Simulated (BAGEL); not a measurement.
# One shape, several levels: BeH2O2 (Be(OH)2)

Aim: a comparison of 6 runs (HF/3-21G, HF/def2-SVP, B3LYP/6-31G*, CIS/def2-SVP, RI-MP2/def2-SVP) of BeH2O2 (Be(OH)2). 

Program for the calculation: BAGEL 1.2.2.

### 1 The system as given

The species is BeH2O2 (5 atoms), meant as a singlet with charge 0. As SMILES, `[OH][Be][OH]`. Geometry: a GFN2-xTB relaxation, a rough one for these elements and not checked as a minimum.

Bond lengths: Be1–O2 1.385 Å, Be1–O4 1.384 Å, O2–H3 0.939 Å, O4–H5 0.939 Å. Angles: O2–Be1–O4 179.6°, Be1–O2–H3 178.5°, Be1–O4–H5 178.3°.

### 2 A single-point energy at HF/3-21G (run 1)

File input.json:

```json
{ "bagel" : [

{
  "title" : "molecule",
  "basis" : "3-21g",
  "df_basis" : "qzvpp-jkfit",
  "angstrom" : true,
  "geometry" : [
    { "atom" : "Be", "xyz" : [       0.002550,      -0.004700,       0.001640 ] },
    { "atom" : "O", "xyz" : [      -0.177660,       0.408560,       1.311130 ] },
    { "atom" : "H", "xyz" : [      -0.310140,       0.709990,       2.190770 ] },
    { "atom" : "O", "xyz" : [       0.185700,      -0.425820,      -1.304360 ] },
    { "atom" : "H", "xyz" : [       0.299550,      -0.688030,      -2.199180 ] }
  ]
},

{
  "title" : "hf",
  "df" : false
},

{
  "title" : "print",
  "file" : "orbitals.molden",
  "orbitals" : true
}

]}
```

The run is started by

```bash
$ BAGEL_NUM_THREADS=1 BAGEL input.json > input.out
```

Log:

```text
* using 1 threads per process

  ===============================================================
  ===============================================================

  *** Geometry ***

  { "atom" : "Be", "xyz" : [      0.004819,     -0.008882,      0.003099 ] },
  { "atom" : "O", "xyz" : [     -0.335729,      0.772067,      2.477677 ] },
  { "atom" : "H", "xyz" : [     -0.586080,      1.341687,      4.139955 ] },
  { "atom" : "O", "xyz" : [      0.350922,     -0.804683,     -2.464883 ] },
  { "atom" : "H", "xyz" : [      0.566067,     -1.300188,     -4.155848 ] },

  Number of auxiliary basis functions:      241

  Since a DF basis is specified, we compute 2- and 3-index integrals:
    o Being stored without compression. Storage requirement is 0.002 GB

  Number of basis functions:       31
  Number of electrons      :       22

    * METHOD: MOLECULE                             0.04

  *** RHF ***

  === Nuclear Repulsion ===
    49.9213477146

      * DIIS with orbital gradients will be used.

  === RHF iteration (3-21g) ===
      0       -164.22640599          0.06996999           0.01
      1       -164.68218063          0.03175998           0.01
      2       -164.74222867          0.00508784           0.01
      3       -164.74442221          0.00043060           0.01
      4       -164.74444726          0.00008836           0.01
      5       -164.74444835          0.00001916           0.01
      6       -164.74444840          0.00000910           0.01
      7       -164.74444840          0.00000194           0.01
      8       -164.74444840          0.00000055           0.01
      9       -164.74444840          0.00000014           0.01
     10       -164.74444840          0.00000003           0.01
     11       -164.74444840          0.00000001           0.01
     12       -164.74444840          0.00000000           0.01
    * SCF iteration converged.

    * Permanent dipole moment:
           (    0.020059,    -0.043883,     0.017814) a.u.

    * METHOD: HF                                   0.16

    * METHOD: PRINT                                0.00

  ===============================================================
```

Wall time 0.32 s (1 thread of Arm Neoverse V1, shared host).

### 3 The energy at HF/def2-SVP (run 2)

File hf.json:

```json
{ "bagel" : [

{
  "title" : "molecule",
  "basis" : "svp",
  "df_basis" : "qzvpp-jkfit",
  "angstrom" : true,
  "geometry" : [
    { "atom" : "Be", "xyz" : [    0.002550,   -0.004700,    0.001640 ] },
    { "atom" : "O", "xyz" : [   -0.177660,    0.408560,    1.311130 ] },
    { "atom" : "H", "xyz" : [   -0.310140,    0.709990,    2.190770 ] },
    { "atom" : "O", "xyz" : [    0.185700,   -0.425820,   -1.304360 ] },
    { "atom" : "H", "xyz" : [    0.299550,   -0.688030,   -2.199180 ] }
  ]
},
{
  "title" : "hf",
  "df" : false
},
{
  "title" : "print",
  "file" : "orbitals.molden",
  "orbitals" : true
}

]}
```

The run is started by

```bash
$ BAGEL_NUM_THREADS=1 BAGEL hf.json > hf.out
```

Log:

```text
* using 1 threads per process

  ===============================================================
  ===============================================================

  *** Geometry ***

  { "atom" : "Be", "xyz" : [      0.004819,     -0.008882,      0.003099 ] },
  { "atom" : "O", "xyz" : [     -0.335729,      0.772067,      2.477677 ] },
  { "atom" : "H", "xyz" : [     -0.586080,      1.341687,      4.139955 ] },
  { "atom" : "O", "xyz" : [      0.350922,     -0.804683,     -2.464883 ] },
  { "atom" : "H", "xyz" : [      0.566067,     -1.300188,     -4.155848 ] },

  Number of auxiliary basis functions:      241

  Since a DF basis is specified, we compute 2- and 3-index integrals:
    o Being stored without compression. Storage requirement is 0.004 GB

  Number of basis functions:       47
  Number of electrons      :       22

    * METHOD: MOLECULE                             0.05

  *** RHF ***

  === Nuclear Repulsion ===
    49.9213477146

      * DIIS with orbital gradients will be used.

  === RHF iteration (svp) ===
      0       -162.72327993          0.02697173           0.05
      1       -165.34011969          0.03250086           0.05
      2       -165.47193430          0.01363379           0.04
      3       -165.50536530          0.00248258           0.04
      4       -165.50682545          0.00057613           0.04
      5       -165.50696789          0.00023833           0.04
      6       -165.50698472          0.00001592           0.04
      7       -165.50698480          0.00000500           0.04
      8       -165.50698481          0.00000253           0.04
      9       -165.50698481          0.00000024           0.04
     10       -165.50698481          0.00000003           0.04
     11       -165.50698481          0.00000001           0.04
     12       -165.50698481          0.00000000           0.04
    * SCF iteration converged.

    * Permanent dipole moment:
           (    0.017153,    -0.037690,     0.015583) a.u.

    * METHOD: HF                                   0.60

    * METHOD: PRINT                                0.01

  ===============================================================
```

Wall time 0.78 s (1 thread of Arm Neoverse V1, shared host).

Run 3 isn't shown in full; the table further down has it.

### 4 Energy and forces at B3LYP/6-31G(d) (density fitting with qzvpp-jkfit, Cartesian functions) (run 4)

File input.json:

```json
{ "bagel": [

{
  "title": "molecule",
  "basis": "6-31gs.json",
  "df_basis": "qzvpp-jkfit",
  "angstrom": "true",
  "cartesian": "true",
  "geometry": [
    { "atom": "Be", "xyz": [       0.002550,      -0.004700,       0.001640 ] },
    { "atom": "O", "xyz": [      -0.177660,       0.408560,       1.311130 ] },
    { "atom": "H", "xyz": [      -0.310140,       0.709990,       2.190770 ] },
    { "atom": "O", "xyz": [       0.185700,      -0.425820,      -1.304360 ] },
    { "atom": "H", "xyz": [       0.299550,      -0.688030,      -2.199180 ] }
  ]
},

{
  "title": "force",
  "method": [
    {
      "title": "ks",
      "xc_func": "b3lyp"
    }
  ]
}

]}
```

The basis set 6-31G* is read from a file made from the Basis Set Exchange's data (not shown).

The run is started by

```bash
$ BAGEL_NUM_THREADS=1 BAGEL input.json > input.out
```

Log:

```text
* using 1 threads per process

  ===============================================================
  ===============================================================

  Cartesian basis functions are used
  *** Geometry ***

  { "atom" : "Be", "xyz" : [      0.004819,     -0.008882,      0.003099 ] },
  { "atom" : "O", "xyz" : [     -0.335729,      0.772067,      2.477677 ] },
  { "atom" : "H", "xyz" : [     -0.586080,      1.341687,      4.139955 ] },
  { "atom" : "O", "xyz" : [      0.350922,     -0.804683,     -2.464883 ] },
  { "atom" : "H", "xyz" : [      0.566067,     -1.300188,     -4.155848 ] },

  Number of auxiliary basis functions:      286

  Since a DF basis is specified, we compute 2- and 3-index integrals:
    o Being stored without compression. Storage requirement is 0.005 GB

  Number of basis functions:       49
  Number of electrons      :       22

    * METHOD: MOLECULE                             0.05

  The gradients will be computed analytically.

  *** Kohn-Sham DFT ***

    * Removing 7128 points whose weight is below 1.00e-10
    * Grid points: 67402

  === Nuclear Repulsion ===
    49.9213477146

       - DIIS with orbital gradients will be used.

  === KS iteration (b3lyp / 6-31gs.json) ===
      0       -151.81964888          0.20252957           0.11
      1       -150.73120745          0.21111673           0.09
      2       -158.01373271          0.18642371           0.08
      3       -166.24791615          0.04247915           0.08
      4       -166.41817732          0.02560024           0.08
      5       -166.49242980          0.00843436           0.08
      6       -166.50114875          0.00252523           0.08
      7       -166.50193712          0.00030126           0.08
      8       -166.50194701          0.00009202           0.08
      9       -166.50194805          0.00000676           0.08
     10       -166.50194805          0.00000099           0.08
     11       -166.50194805          0.00000013           0.08
     12       -166.50194805          0.00000003           0.08
     13       -166.50194805          0.00000000           0.08
    * SCF iteration converged.

    * Permanent dipole moment:
           (    0.014603,    -0.031894,     0.013294) a.u.

  * Nuclear energy gradient

    o Atom   0
        x          0.0001960491
        y         -0.0003949544
        z         -0.0002852691
    o Atom   1
        x         -0.0001214076
        y          0.0002057145
        z         -0.0009276848
    o Atom   2
        x          0.0013365820
        y         -0.0030317233
        z         -0.0083777593
    o Atom   3
        x         -0.0004063659
        y          0.0009025875
        z          0.0011016382
    o Atom   4
        x         -0.0010062503
        y          0.0023153858
        z          0.0084912466
  * Gradient computed with                              1.21

    * METHOD: FORCE                                2.54

  ===============================================================
```

Run time: 2.7 s. Hardware: 1 thread of Arm Neoverse V1, shared host; peak memory 0.39 GiB.

Run 5 isn't shown in full; the table further down has it.

### 5 Energy and forces at RI-MP2/def2-SVP (density fitting with qzvpp-jkfit) (run 6)

File mp2.json:

```json
{ "bagel" : [

{
  "title" : "molecule",
  "basis" : "svp",
  "df_basis" : "qzvpp-jkfit",
  "geometry" : [
    { "atom" : "Be", "xyz" : [     0.00481880,    -0.00888171,     0.00309915 ] },
    { "atom" : "O", "xyz" : [    -0.33572874,     0.77206651,     2.47767661 ] },
    { "atom" : "H", "xyz" : [    -0.58607966,     1.34168665,     4.13995530 ] },
    { "atom" : "O", "xyz" : [     0.35092214,    -0.80468318,    -2.46488317 ] },
    { "atom" : "H", "xyz" : [     0.56606746,    -1.30018827,    -4.15584790 ] }
  ]
},

{
  "title" : "force",
  "method" : [
    {
      "title" : "mp2",
      "ncore" : 2
    }
  ]
}

]}
```

The run is started by

```bash
$ BAGEL_NUM_THREADS=1 BAGEL mp2.json > mp2.out
```

Log:

```text
* using 1 threads per process

  ===============================================================
  ===============================================================

  *** Geometry ***

  { "atom" : "Be", "xyz" : [      0.004819,     -0.008882,      0.003099 ] },
  { "atom" : "O", "xyz" : [     -0.335729,      0.772067,      2.477677 ] },
  { "atom" : "H", "xyz" : [     -0.586080,      1.341687,      4.139955 ] },
  { "atom" : "O", "xyz" : [      0.350922,     -0.804683,     -2.464883 ] },
  { "atom" : "H", "xyz" : [      0.566067,     -1.300188,     -4.155848 ] },

  Number of auxiliary basis functions:      241

  Since a DF basis is specified, we compute 2- and 3-index integrals:
    o Being stored without compression. Storage requirement is 0.004 GB

[... 20 lines left out ...]
    * SCF iteration converged.
[... 1 line left out ...]
    * Permanent dipole moment:
[... 6 lines left out ...]
      MP2 correlation energy:   -0.4087505452
[... 1 line left out ...]
    * Permanent dipole moment: MP2 unrelaxed
[... 2 lines left out ...]
  === Z-vector iteration ===

      0     0.00039569510179           0.00
      1     0.00009237493564           0.00
      2     0.00002084914851           0.00
[... 4 lines of this table left out ...]
      7     0.00000000351699           0.00

    * Permanent dipole moment: MP2 relaxed
           (    0.015934,    -0.034883,     0.014421) a.u.

  * Nuclear energy gradient

    o Atom   0
        x          0.0000605178
        y         -0.0000765848
        z         -0.0004431740
    o Atom   1
        x          0.0005287838
        y         -0.0012689320
        z         -0.0045797859
    o Atom   2
        x          0.0010648380
        y         -0.0024225595
        z         -0.0068862780
    o Atom   3
        x         -0.0008033268
        y          0.0018099761
        z          0.0050109818
    o Atom   4
        x         -0.0008508129
        y          0.0019581002
        z          0.0068982560

    * METHOD: FORCE                                0.51

  ===============================================================
```

Run time: 0.68 s. Hardware: 1 thread of Arm Neoverse V1, shared host.

### 6 All runs side by side

```
run                                                                 level  integral approximation  Cartesian functions      task  energy (Eh)  dipole moment (D)  wall time
  1                                                              HF/3-21G                    none                   no    energy  -164.744448               0.13     0.32 s
  2                                                           HF/def2-SVP                    none                   no    energy  -165.506985               0.11     0.78 s
  3  B3LYP/6-31G* (density fitting with qzvpp-jkfit, spherical functions)             qzvpp-jkfit                   no    energy  -166.498839               0.10      1.4 s
  4  B3LYP/6-31G* (density fitting with qzvpp-jkfit, Cartesian functions)             qzvpp-jkfit                  yes  gradient  -166.501948               0.10      2.7 s
  5                         CIS/def2-SVP (density fitting with svp-jkfit)               svp-jkfit                   no   excited  -165.506849                  –     0.32 s
  6                    RI-MP2/def2-SVP (density fitting with qzvpp-jkfit)             qzvpp-jkfit                   no  gradient  -165.915599               0.10     0.68 s
```

### 7 Results

| quantity | value |
| --- | --- |
| run 6: total energy | -165.91560 Eh |
| run 6: dipole moment (of the density that the program reports) | 0.10 D |
| run 6: correlation energy (2 core orbitals frozen) | -408.8 mEh |
| run 6: largest force on an atom | 0.379 eV/Å |

Among the runs that give it from their own density at one geometry, the dipole moment runs from 0.10 D (B3LYP/6-31G*) to 0.13 D (HF/3-21G). The two ends differ in method and basis. Among the like runs compared (one geometry, species and surroundings), the HOMO–LUMO gap runs from 8.94 eV (B3LYP/6-31G*) to 17.22 eV (HF/3-21G). All runs together took 6.2 s, the longest 2.7 s.
